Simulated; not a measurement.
**Alloy of ZnO and CdO (9 of 48 Zn sites exchanged), 96 atoms**

Wanted: the relaxed alloy cell and its gap (PBEsol and HSE06).

Program: an electronic-structure code, PAW, plane waves. These are calculated values, not measurements.

## (1) Starting point

96 atoms (39 Zn, 9 Cd, 48 O); a = 9.914 Å, b = 11.448 Å, c = 10.598 Å, α = 90.00°, β = 90.00°, γ = 90.00°. All atoms were shaken off their sites by about 0.02 Å along each axis; atoms next to an added one may be pushed further to make room.

Steps to follow: (2) PBEsol cell relaxation at the single k point (¼, ¼, ¼), on 1 × NVIDIA H100 80GB HBM3 with 4 threads of AMD EPYC 7R13; (3) HSE06 single point at the single k point (¼, ¼, ¼), on 1 × NVIDIA H100 80GB HBM3 with 4 threads of AMD EPYC 7R13.

## (2) PBEsol relaxation of the cell and the positions

The input, in.yaml:

```yaml
crystal:
  lattice:
    - [9.913856, 0.000000, 0.000000]
    - [0.000000, 11.447535, 0.000000]
    - [0.000000, 0.000000, 10.598424]
  atoms:
    - { symbol: Zn, position: [0.169267, 0.083259, 0.249739] }
    - { symbol: Zn, position: [0.997297, 0.334426, 0.249546] }
    - { symbol: Zn, position: [0.997200, 0.334588, 0.748408] }
    - { symbol: Zn, position: [0.499992, 0.081868, 0.251699] }
    - { symbol: Zn, position: [0.502037, 0.086192, 0.751331] }
    - { symbol: Zn, position: [0.334412, 0.333445, 0.249883] }
    - { symbol: Zn, position: [0.336641, 0.332978, 0.748408] }
    - { symbol: Zn, position: [0.168830, 0.580440, 0.248847] }
    - { symbol: Zn, position: [0.167456, 0.584028, 0.752988] }
    - { symbol: Zn, position: [0.999239, 0.832526, 0.250410] }
    - { symbol: Zn, position: [0.831835, 0.083093, 0.245855] }
    - { symbol: Zn, position: [0.662154, 0.332344, 0.250338] }
    - { symbol: Zn, position: [0.667122, 0.335037, 0.747739] }
    - { symbol: Zn, position: [0.500667, 0.581892, 0.251655] }
    - { symbol: Zn, position: [0.498036, 0.585264, 0.749206] }
    - { symbol: Zn, position: [0.336484, 0.833846, 0.249528] }
    - { symbol: Zn, position: [0.834892, 0.585446, 0.249779] }
    - { symbol: Zn, position: [0.833075, 0.581002, 0.749757] }
    - { symbol: Zn, position: [0.667734, 0.832020, 0.248391] }
    - { symbol: Zn, position: [0.000053, 0.164202, 0.497407] }
    - { symbol: Zn, position: [0.334474, 0.165058, 0.499977] }
    - { symbol: Zn, position: [0.333381, 0.167110, 0.000922] }
    - { symbol: Zn, position: [0.165715, 0.418656, 0.499566] }
    - { symbol: Zn, position: [0.164953, 0.417695, 0.998678] }
    - { symbol: Zn, position: [0.000496, 0.666032, 0.496357] }
    - { symbol: Zn, position: [0.001727, 0.667002, 0.998795] }
    - { symbol: Zn, position: [0.665099, 0.167323, 0.503007] }
    - { symbol: Zn, position: [0.665572, 0.170430, 0.995467] }
    - { symbol: Zn, position: [0.497541, 0.415880, 0.496764] }
    - { symbol: Zn, position: [0.498076, 0.416508, 0.994773] }
    - { symbol: Zn, position: [0.334828, 0.667396, 0.499857] }
    - { symbol: Zn, position: [0.332538, 0.666034, 0.997917] }
    - { symbol: Zn, position: [0.165702, 0.916430, 0.498818] }
    - { symbol: Zn, position: [0.832178, 0.415872, 0.498620] }
    - { symbol: Zn, position: [0.832097, 0.419165, 0.997493] }
    - { symbol: Zn, position: [0.667118, 0.667273, 0.496641] }
    - { symbol: Zn, position: [0.665451, 0.667695, 0.000265] }
    - { symbol: Zn, position: [0.500785, 0.916769, 0.502658] }
    - { symbol: Zn, position: [0.835554, 0.917118, 0.498005] }
    - { symbol: Cd, position: [0.165024, 0.081734, 0.749220] }
    - { symbol: Cd, position: [0.002096, 0.833612, 0.745415] }
    - { symbol: Cd, position: [0.835934, 0.084532, 0.753043] }
    - { symbol: Cd, position: [0.332481, 0.831395, 0.748099] }
    - { symbol: Cd, position: [0.668645, 0.831655, 0.747624] }
    - { symbol: Cd, position: [0.000747, 0.169042, 0.002376] }
    - { symbol: Cd, position: [0.167528, 0.918811, 0.999006] }
    - { symbol: Cd, position: [0.499865, 0.922294, 0.000131] }
    - { symbol: Cd, position: [0.836727, 0.914925, 0.999871] }
    - { symbol: O, position: [0.995676, 0.167831, 0.193978] }
    - { symbol: O, position: [0.999134, 0.166559, 0.690633] }
    - { symbol: O, position: [0.335627, 0.168859, 0.186449] }
    - { symbol: O, position: [0.332959, 0.166754, 0.691210] }
    - { symbol: O, position: [0.164083, 0.414646, 0.189501] }
    - { symbol: O, position: [0.167019, 0.415804, 0.690767] }
    - { symbol: O, position: [0.997512, 0.667223, 0.191320] }
    - { symbol: O, position: [0.000387, 0.664866, 0.688405] }
    - { symbol: O, position: [0.666578, 0.164825, 0.186705] }
    - { symbol: O, position: [0.665187, 0.165419, 0.689214] }
    - { symbol: O, position: [0.500649, 0.417726, 0.190256] }
    - { symbol: O, position: [0.503570, 0.418582, 0.689012] }
    - { symbol: O, position: [0.335779, 0.667357, 0.191429] }
    - { symbol: O, position: [0.338739, 0.667522, 0.690652] }
    - { symbol: O, position: [0.165382, 0.914635, 0.191302] }
    - { symbol: O, position: [0.168454, 0.915505, 0.691595] }
    - { symbol: O, position: [0.833223, 0.418014, 0.188929] }
    - { symbol: O, position: [0.832652, 0.416591, 0.692232] }
    - { symbol: O, position: [0.667088, 0.667484, 0.185303] }
    - { symbol: O, position: [0.667457, 0.667124, 0.687572] }
    - { symbol: O, position: [0.500831, 0.920314, 0.189016] }
    - { symbol: O, position: [0.499086, 0.918300, 0.688977] }
    - { symbol: O, position: [0.829996, 0.920021, 0.187183] }
    - { symbol: O, position: [0.834702, 0.917043, 0.689155] }
    - { symbol: O, position: [0.164697, 0.079611, 0.436666] }
    - { symbol: O, position: [0.167003, 0.086194, 0.938898] }
    - { symbol: O, position: [0.002595, 0.330649, 0.437047] }
    - { symbol: O, position: [0.002174, 0.335132, 0.939214] }
    - { symbol: O, position: [0.497687, 0.083950, 0.438273] }
    - { symbol: O, position: [0.503200, 0.082580, 0.939754] }
    - { symbol: O, position: [0.332236, 0.333310, 0.439460] }
    - { symbol: O, position: [0.333206, 0.336167, 0.936294] }
    - { symbol: O, position: [0.168770, 0.582848, 0.440937] }
    - { symbol: O, position: [0.165435, 0.584188, 0.939044] }
    - { symbol: O, position: [0.996253, 0.835569, 0.437855] }
    - { symbol: O, position: [0.999931, 0.834173, 0.937795] }
    - { symbol: O, position: [0.834222, 0.081102, 0.441254] }
    - { symbol: O, position: [0.833901, 0.082932, 0.938347] }
    - { symbol: O, position: [0.666895, 0.332503, 0.441063] }
    - { symbol: O, position: [0.668093, 0.332411, 0.936918] }
    - { symbol: O, position: [0.502692, 0.585278, 0.438745] }
    - { symbol: O, position: [0.501755, 0.587838, 0.940000] }
    - { symbol: O, position: [0.329482, 0.834219, 0.437481] }
    - { symbol: O, position: [0.329632, 0.831692, 0.940441] }
    - { symbol: O, position: [0.835166, 0.584435, 0.441692] }
    - { symbol: O, position: [0.830431, 0.580621, 0.939163] }
    - { symbol: O, position: [0.665758, 0.833419, 0.438355] }
    - { symbol: O, position: [0.669860, 0.832661, 0.939262] }
  symmetry: { detect: false }
kpoints:
  mp_grid: { grid: [1, 1, 1], shift: [0.25, 0.25, 0.25] }
hamiltonian:
  xc: pbesol
scf:
  occupations: { method: fermi_dirac, width: 0.01 }
relax:
  f_tol: 0.03
  max_steps: 80
  escape_saddle: false
  adjacent_minimum: "off"
  cell: { fix: [alpha, beta, gamma] }
output:
  forces: true
  eigenvalues: true
  populations: true
```

On the command line:

```bash
dft run in.yaml --threads 4 --pin off --max-ram 42750MiB --runs-dir r --events-out ev --progress --plain --backend cuda --devices 0, --max-vram 37GiB
```

The log of the run:

```text
Pseudopotentials: kind: paw
Functional definition: PBEsol
  exchange = pbesol_x
  correlation = pbesol_c
Crystal: 96 atoms, lattice volume = 1202.807 Å³
Basis set: ecut = 420 eV, 23497 PW (Γ), exchange–correlation on 144×160×144 points (8 copies of the dense FFT grid, shifted against one another)
Bands: 564, of which v1, the nominal top of the filled ones, is band 468 counted from 1 (467 counted from 0)
Symmetry: 1 space group operations
k-points: 1
Non-local potential: Zn, projectors of the file, l = 0: 2, l = 1: 2, l = 2: 3, l = 3: 1
Non-local potential: Cd, projectors of the file, l = 0: 3, l = 1: 2, l = 2: 2, l = 3: 1
Non-local potential: O, projectors of the file, l = 0: 2, l = 1: 2, l = 2: 1
PAW form: soft (Blöchl's): semilocal exchange-correlation on the pseudo side does not see the compensation charge
PAW frozen core: Zn, regenerated for the run's functional, and the local potential with it (the file was generated under x = pbe(κ = 0.804, μ = 0.2195149727645171), c = pbe(β = 0.06672455060314922))
PAW frozen core: Cd, regenerated for the run's functional, and the local potential with it (the file was generated under x = pbe(κ = 0.804, μ = 0.2195149727645171), c = pbe(β = 0.06672455060314922))
PAW frozen core: O, regenerated for the run's functional, and the local potential with it (the file was generated under x = pbe(κ = 0.804, μ = 0.2195149727645171), c = pbe(β = 0.06672455060314922))
PAW one-centre angular grid: Zn, 590 points (default); XC on 64 Gauss nodes
PAW one-centre angular grid: Cd, 590 points (default); XC on 64 Gauss nodes
PAW one-centre angular grid: O, 110 points (default); XC on 64 Gauss nodes
Initial density: superposition of atomic densities (neutral atoms: chi_scale 0, normalization atom), corrected by the library's trained network
Initial wavefunctions: pseudopotential atomic-orbital guess
Functional: x = pbesol(κ = 0.804, μ = 0.12345679012345678), c = pbesol(β = 0.046)
SCF iter   1: F=—  HF=-228533.788065 eV  |F-HF|=—  |Δ(HF+E_count)|=         —  Δρ=1.53e-2  dr2=2.32e0  ethr=1.77e-3  ⟨swp⟩=6.0  Hψ=1977  notcnv=0  defer=2
preconditioner: auto → Resta (q_TF=auto, 2.617 Å⁻¹)  ε∞=7.5  [insulator: Δε(μ)=1.220 eV  Ē_g=12.370 eV  σ=0.010 eV  W_gap=1.00  n_scr=376 (ndim 8)  ℏωp=31.5 eV  f_vac=0.049  D(μ)=0.00/eV (n_scr^D=0)  ε∞_Penn≈7.5]
SCF iter   2: F=—  HF=-228533.201761 eV  |F-HF|=—  |Δ(HF+E_count)|=   5.86e-1  Δρ=2.38e-3  dr2=3.66e-2  ethr=2.48e-4  ⟨swp⟩=2.0  Hψ=1062  notcnv=0  defer=92
SCF iter   3: F=—  HF=-228533.205117 eV  |F-HF|=—  |Δ(HF+E_count)|=   3.36e-3  Δρ=1.16e-3  dr2=1.41e-2  ethr=3.91e-6  ⟨swp⟩=2.0  Hψ=862  notcnv=0  defer=92
SCF iter   4: F=—  HF=-228533.211824 eV  |F-HF|=—  |Δ(HF+E_count)|=   6.71e-3  Δρ=8.04e-4  dr2=6.56e-3  ethr=1.51e-6  ⟨swp⟩=3.0  Hψ=944  notcnv=0  defer=92
SCF iter   5: F=—  HF=-228533.216374 eV  |F-HF|=—  |Δ(HF+E_count)|=   4.55e-3  Δρ=1.96e-4  dr2=5.41e-4  ethr=7.01e-7  ⟨swp⟩=2.0  Hψ=904  notcnv=0  defer=92
SCF iter   6: F=—  HF=-228533.198650 eV  |F-HF|=—  |Δ(HF+E_count)|=   1.77e-2  Δρ=6.84e-5  dr2=7.70e-5  ethr=5.78e-8  ⟨swp⟩=2.0  Hψ=931  notcnv=0  defer=92
SCF iter   7: F=—  HF=-228533.208464 eV  |F-HF|=—  |Δ(HF+E_count)|=   9.81e-3  Δρ=3.96e-5  dr2=1.40e-5  ethr=8.23e-9  ⟨swp⟩=2.0  Hψ=904  notcnv=0  defer=92
SCF iter   8: F=—  HF=-228533.208464 eV  |F-HF|=—  |Δ(HF+E_count)|=   7.80e-7  Δρ=1.22e-5  dr2=1.43e-6  ethr=1.50e-9  ⟨swp⟩=2.0  Hψ=904  notcnv=0  defer=92
SCF iter   9: F=—  HF=-228533.208466 eV  |F-HF|=—  |Δ(HF+E_count)|=   2.11e-6  Δρ=5.17e-6  dr2=3.49e-7  ethr=1.53e-10  ⟨swp⟩=2.0  Hψ=856  notcnv=0  defer=92
SCF iter  10: F=—  HF=-228533.208466 eV  |F-HF|=—  |Δ(HF+E_count)|=   1.91e-7  Δρ=4.90e-6  dr2=2.41e-7  ethr=1.07e-11  ⟨swp⟩=10.0  Hψ=2867  notcnv=0
SCF iter  11: F=-228533.208466 eV  HF=-228533.208466 eV  |F-HF|=4.28e-9  |Δ(HF+E_count)|=   5.43e-8  Δρ=9.52e-7  dr2=9.16e-9  ethr=1.07e-11  ⟨swp⟩=2.0  Hψ=1756  notcnv=0
SCF 1 converged in 11 iterations: F = -228533.208466 eV  dr2 = 9.16e-9
relax step   1: F+E_penalty+E_count = -228533.20846579 eV  Δ(F+E_penalty+E_count) = +0.000e0 eV  max|allowed force component| = 3.763e0 eV/Å  Δτ_max = 0.0000 Å  P = +2.650 GPa  Ω = 1202.807 Å³  fix = [alpha, beta, gamma]  reactions: alpha +0.060, beta +0.266, gamma +0.043 GPa/rad  (11 SCF iters, dr2 threshold 1.00e-7 eV, accepted)
Crystal: 96 atoms, lattice volume = 1215.523 Å³
Basis set: ecut = 420 eV, 23801 PW (Γ), exchange–correlation on 144×160×144 points (8 copies of the dense FFT grid, shifted against one another)
Initial density: handed on by an earlier stage of this run
Initial wavefunctions: those handed on with the density
iter 1 solved again at ethr=2.07e-4 eV; its pass at ethr=3.10e-3 eV (dr2=1.94e0 eV) is discarded
SCF iter   1: F=—  HF=-228539.908745 eV  |F-HF|=—  |Δ(HF+E_count)|=         —  Δρ=1.69e-2  dr2=1.96e0  ethr=2.07e-4  ⟨swp⟩=3.0  Hψ=2424  notcnv=0
preconditioner: auto → Resta (q_TF=auto, 2.612 Å⁻¹)  ε∞=7.4  [insulator: Δε(μ)=1.303 eV  Ē_g=12.359 eV  σ=0.010 eV  W_gap=1.00  n_scr=376 (ndim 8)  ℏωp=31.3 eV  f_vac=0.046  D(μ)=0.00/eV (n_scr^D=0)  ε∞_Penn≈7.4]
SCF iter   2: F=—  HF=-228539.427525 eV  |F-HF|=—  |Δ(HF+E_count)|=   4.81e-1  Δρ=7.64e-3  dr2=3.57e-1  ethr=2.07e-4  ⟨swp⟩=2.0  Hψ=1044  notcnv=0
SCF iter   3: F=—  HF=-228539.353000 eV  |F-HF|=—  |Δ(HF+E_count)|=   7.45e-2  Δρ=2.97e-3  dr2=6.97e-2  ethr=3.81e-5  ⟨swp⟩=6.0  Hψ=1069  notcnv=0
SCF iter   4: F=—  HF=-228539.352070 eV  |F-HF|=—  |Δ(HF+E_count)|=   9.30e-4  Δρ=7.30e-4  dr2=8.23e-3  ethr=7.45e-6  ⟨swp⟩=2.0  Hψ=1065  notcnv=0
SCF iter   5: F=—  HF=-228539.344398 eV  |F-HF|=—  |Δ(HF+E_count)|=   7.67e-3  Δρ=5.06e-4  dr2=2.99e-3  ethr=8.79e-7  ⟨swp⟩=2.0  Hψ=1000  notcnv=0
SCF iter   6: F=—  HF=-228539.343375 eV  |F-HF|=—  |Δ(HF+E_count)|=   1.02e-3  Δρ=1.39e-4  dr2=4.17e-4  ethr=3.19e-7  ⟨swp⟩=2.0  Hψ=989  notcnv=0
[... from here the SCF cycle lines were not kept, up to the last twenty ...]
relax step   2: F+E_penalty+E_count = -228539.34336977 eV  Δ(F+E_penalty+E_count) = -6.135e0 eV  max|allowed force component| = 1.251e0 eV/Å  Δτ_max = 0.1995 Å  P = -1.099 GPa  Ω = 1215.523 Å³  energy of the carried Pulay correction = -5.357e-2 eV  fix = [alpha, beta, gamma]  reactions: alpha +0.135, beta +0.096, gamma +0.004 GPa/rad  (8 SCF iters, dr2 threshold 9.60e-6 eV, accepted)
Crystal: 96 atoms, lattice volume = 1195.566 Å³
Basis set: ecut = 420 eV, 23377 PW (Γ), exchange–correlation on 144×160×144 points (8 copies of the dense FFT grid, shifted against one another)
preconditioner: auto → Resta (q_TF=auto, 2.619 Å⁻¹)  ε∞=7.4  [insulator: Δε(μ)=1.355 eV  Ē_g=12.463 eV  σ=0.010 eV  W_gap=1.00  n_scr=372 (ndim 8)  ℏωp=31.6 eV  f_vac=0.039  D(μ)=0.00/eV (n_scr^D=0)  ε∞_Penn≈7.4]
relax step   3: F+E_penalty+E_count = -228540.61630406 eV  Δ(F+E_penalty+E_count) = -1.273e0 eV  max|allowed force component| = 2.511e-1 eV/Å  Δτ_max = 0.1434 Å  P = +0.489 GPa  Ω = 1195.566 Å³  energy of the carried Pulay correction = +3.076e-2 eV  fix = [alpha, beta, gamma]  reactions: alpha +0.128, beta +0.058, gamma +0.051 GPa/rad  (8 SCF iters, dr2 threshold 9.60e-6 eV, accepted)
[... 3 lines left out ...]
relax step   4: F+E_penalty+E_count = -228540.64518864 eV  Δ(F+E_penalty+E_count) = -2.888e-2 eV  max|allowed force component| = 4.171e-2 eV/Å  Δτ_max = 0.0276 Å  P = +0.026 GPa  Ω = 1199.040 Å³  energy of the carried Pulay correction = +1.598e-2 eV  fix = [alpha, beta, gamma]  reactions: alpha +0.128, beta +0.049, gamma +0.044 GPa/rad  (7 SCF iters, dr2 threshold 3.94e-6 eV, accepted)
[... 2 lines left out ...]
relax step   5: F+E_penalty+E_count = -228540.64019127 eV  Δ(F+E_penalty+E_count) = +4.997e-3 eV  max|allowed force component| = 3.727e-2 eV/Å  Δτ_max = 0.0624 Å  P = +0.013 GPa  Ω = 1199.068 Å³  energy of the carried Pulay correction = +1.586e-2 eV  fix = [alpha, beta, gamma]  (8 SCF iters, dr2 threshold 1.09e-7 eV, rejected (line search))
[... 2 lines left out ...]
relax step   6: F+E_penalty+E_count = -228540.64621780 eV  Δ(F+E_penalty+E_count) = -1.029e-3 eV  max|allowed force component| = 6.849e-3 eV/Å  Δτ_max = 0.0072 Å  P = -0.006 GPa  Ω = 1199.357 Å³  energy of the carried Pulay correction = +1.463e-2 eV  fix = [alpha, beta, gamma]  reactions: alpha +0.128, beta +0.046, gamma +0.040 GPa/rad  (11 SCF iters, accepted)
[... 3 lines left out ...]
relax step   7: F+E_penalty+E_count = -228540.63499392 eV  Δ(F+E_penalty+E_count) = +1.122e-2 eV  max|allowed force component| = 6.636e-3 eV/Å  Δτ_max = 0.0000 Å  P = -0.021 GPa  Ω = 1199.357 Å³  fix = [alpha, beta, gamma]  reactions: alpha +0.132, beta +0.043, gamma +0.039 GPa/rad  stress off target by 6.40e-2 GPa on what of the cell is left free  SCF on the basis re-selected at this cell (its en [...]
[... 11 lines left out ...]
relax step   8: F+E_penalty+E_count = -228540.63600904 eV  Δ(F+E_penalty+E_count) = -1.015e-3 eV  max|allowed force component| = 1.129e-3 eV/Å  Δτ_max = 0.0015 Å  P = +0.001 GPa  Ω = 1199.154 Å³  energy of the carried Pulay correction = +8.436e-4 eV  fix = [alpha, beta, gamma]  reactions: alpha +0.132, beta +0.043, gamma +0.037 GPa/rad  (7 SCF iters, dr2 threshold 1.02e-8 eV, accepted)
iter 1 solved again at ethr=6.23e-8 eV; its pass at ethr=3.10e-3 eV (dr2=5.83e-4 eV) is discarded
SCF iter   1: F=—  HF=-228540.625791 eV  |F-HF|=—  |Δ(HF+E_count)|=         —  Δρ=3.88e-5  dr2=4.59e-7  ethr=6.23e-8  ⟨swp⟩=3.0  Hψ=3733  notcnv=0
SCF iter   2: F=—  HF=-228540.635305 eV  |F-HF|=—  |Δ(HF+E_count)|=   9.51e-3  Δρ=1.97e-5  dr2=1.29e-7  ethr=4.90e-11  ⟨swp⟩=2.0  Hψ=1032  notcnv=0
SCF iter   3: F=—  HF=-228540.635327 eV  |F-HF|=—  |Δ(HF+E_count)|=   2.20e-5  Δρ=6.80e-6  dr2=2.42e-8  ethr=1.38e-11  ⟨swp⟩=2.0  Hψ=903  notcnv=0
SCF iter   4: F=—  HF=-228540.635330 eV  |F-HF|=—  |Δ(HF+E_count)|=   2.88e-6  Δρ=8.37e-7  dr2=1.68e-9  ethr=2.58e-12  ⟨swp⟩=2.0  Hψ=903  notcnv=0
SCF iter   5: F=-228540.635330 eV  HF=-228540.635330 eV  |F-HF|=1.75e-10  |Δ(HF+E_count)|=   3.12e-8  Δρ=1.48e-7  dr2=1.78e-10  ethr=1.00e-12  ⟨swp⟩=4.0  Hψ=1971  notcnv=0
SCF 9 converged in 5 iterations: F = -228540.635330 eV  dr2 = 1.78e-10
relax step   9: F+E_penalty+E_count = -228540.63533029 eV  Δ(F+E_penalty+E_count) = +6.788e-4 eV  max|allowed force component| = 1.088e-3 eV/Å  Δτ_max = 0.0000 Å  P = -0.000 GPa  Ω = 1199.154 Å³  fix = [alpha, beta, gamma]  reactions: alpha +0.132, beta +0.043, gamma +0.037 GPa/rad  stress off target by 5.36e-3 GPa on what of the cell is left free  SCF on the basis re-selected at this cell (its en [...]
SCF converged after 5 iterations
Free energy (F): -228540.635330 eV
Harris-Foulkes:  -228540.635330 eV  (|F-HF|=1.75e-10)
Internal energy: -228540.635330 eV  (E = F + TS)
E sigma→0 (E₀):  -228540.635330 eV
Fermi energy:    8.383675 eV
--- Per-component energies (eV) ---
  E_band       = -2669.556203
  E_kinetic    = 18014.152743
  E_local      = -111140.024518  (includes V_loc(G=0)·N_el)
  E_nonlocal   = 26871.882813
  E_hartree    = 47173.500075
  E_xc         = -10318.618514
  E_vxc        = -8465.110005  (∫ρ·V_xc dr)
  E_paw        = -113449.730815  (= ΣΔE_a)
  E_vpaw       = -22297.559283  (= ΣTr[D̂ρ^β])
  E_aug_tail   = 0.102015  (compensation charges beyond the density's cutoff)
  E_ewald      = -85727.767429
  E_core_change = 35.868299  (= ΣΔE_core)
  E_smearing   = -0.000000  (= −TS)
  E_closure    = -0.000000  (closes the sum)
  Σ components = -228540.635330   (vs F -228540.635330, Δ=0.00e0)
--- Forces (eV/Å), atoms counted from 1 ---
  atom   1  Zn    -0.00032795     0.00029874     0.00044025
  atom   2  Zn    -0.00020702    -0.00058829     0.00034655
[... 10 atoms left out ...]
  atom  13  Zn     0.00016740    -0.00073283    -0.00012295
[... 19 atoms left out ...]
  atom  33  Zn    -0.00026015     0.00077470     0.00011793
[... 4 atoms left out ...]
  atom  38  Zn     0.00004652     0.00080016     0.00014925
  atom  39  Zn     0.00001715     0.00085511     0.00003551
[... 8 atoms left out ...]
  atom  48  Cd    -0.00022971     0.00060869     0.00045248
  atom  49  O      0.00022937    -0.00042620    -0.00065780
  atom  50  O     -0.00016255     0.00108791    -0.00024861
[... 37 atoms left out ...]
  atom  88  O     -0.00030952     0.00078943    -0.00028060
[... 8 atoms left out ...]
  max |Σ_I F_I| component: 1.79e-5 eV/Å
--- Stress (GPa, compression-positive) ---
       -0.005361      -0.037369      -0.043012
       -0.037369       0.002856      -0.131551
       -0.043012      -0.131551       0.001451
  P = ⅓ Tr σ = -0.0004 GPa (-0.004 kbar)
--- Band table (eV) ---
  k-point 0: bands = [... 456 lower levels ..., "7.1171", "7.1334", "7.1552", "7.2054", "7.2950", "7.3174", "7.3535", "7.4145", "7.4232", "7.4471", "7.5645", "7.6967", "9.0707", "10.0613", "10.2933", "10.4026", "10.9937", "11.1168", "11.3355", "11.4106", "11.7735", "11.8243", "11.8860", "12.1613", ... 84 higher levels ...]
--- Relaxed structure (7 steps of the walk, 6 accepted, 2 SCFs on fresh bases) ---
  F+E_penalty+E_count = -228540.63533029 eV   max|allowed force component| = 1.088e-3 eV/Å   (the final SCF, on the basis selected at the relaxed cell)
  cell:  # Å, volume = 1199.1543 Å³
    - [9.847627285121751, -2.7811996898832887e-144, 7.345371615714555e-144]
    - [-3.211452818351214e-144, 11.474768131401246, -2.2561773551949503e-112]
    - [7.852581560687175e-144, -2.088827352749276e-112, 10.612055926699082]
  atoms:
    - { symbol: Zn, position: [0.17069290509693602, 0.08633144703254965, 0.2574269351973783] }
    - { symbol: Zn, position: [1.0002592037052154, 0.3390823570855413, 0.2528577227135717] }
[... 94 atoms left out; the next input holds them all, rounded ...]
--- Löwdin populations: 96 sites ---
  site symbol       q [e]
     0     Zn     10.5895
     1     Zn     10.5896
[... 94 atoms left out ...]
  spilling = 0.009529 (of n_electrons = 936.000000)
```

Wall time 21 s (1 × NVIDIA H100 80GB HBM3 with 4 threads of AMD EPYC 7R13, shared host); peak host memory 1.6 GiB.

Step by step (solves on a freshly chosen basis count as rows, and their energies jump a little):

| accepted step | energy change (eV) | largest force component (eV/Å) | SCF cycles | pressure (GPa) |
| --- | --- | --- | --- | --- |
| 1 | 0.000 | 3.763 | 11 | 2.65 |
| 2 | -6.135 | 1.251 | 8 | -1.10 |
| 3 | -7.408 | 0.251 | 8 | 0.49 |
| 4 | -7.437 | 0.042 | 7 | 0.03 |
| 5 | -7.438 | 0.007 | 11 | -0.01 |
| 6 | -7.427 | 0.007 | 6 | -0.02 |
| 7 | -7.428 | 0.001 | 7 | 0.00 |
| 8 | -7.427 | 0.001 | 5 | 0.00 |

Largest shifts, less the median shift:

| atom | shift (Å) | dx | dy | dz |
| --- | --- | --- | --- | --- |
| O71 | 0.360 | 0.032 | -0.050 | 0.355 |
| O63 | 0.312 | 0.031 | 0.012 | 0.310 |
| O56 | 0.305 | 0.001 | -0.295 | -0.076 |
| O50 | 0.302 | 0.017 | 0.258 | -0.156 |
| O70 | 0.278 | 0.016 | 0.252 | -0.116 |
| O52 | 0.270 | 0.140 | 0.193 | -0.127 |
| O62 | 0.269 | -0.036 | -0.248 | -0.098 |
| O58 | 0.256 | -0.106 | 0.208 | -0.105 |

|  | before | after | change |
| --- | --- | --- | --- |
| a (Å) | 9.914 | 9.848 | -0.67 % |
| b (Å) | 11.448 | 11.475 | +0.24 % |
| c (Å) | 10.598 | 10.612 | +0.13 % |
| volume (Å³/atom) | 12.529 | 12.491 | -0.30 % |

Bonds in the relaxed cell, counted within a distance cut:

| pair | count | mean (Å) | spread (Å) | least | most |
| --- | --- | --- | --- | --- | --- |
| Cd–O | 36 | 2.156 | 0.016 | 2.127 | 2.193 |
| O–Zn | 156 | 1.981 | 0.018 | 1.927 | 2.005 |

Top filled level 7.697 eV, lowest empty level 9.071 eV: 1.37 eV apart at the single k point (¼, ¼, ¼). This point lies off Γ, so the spacing can exceed the gap by much.

(Continued in part 2 of 2.)
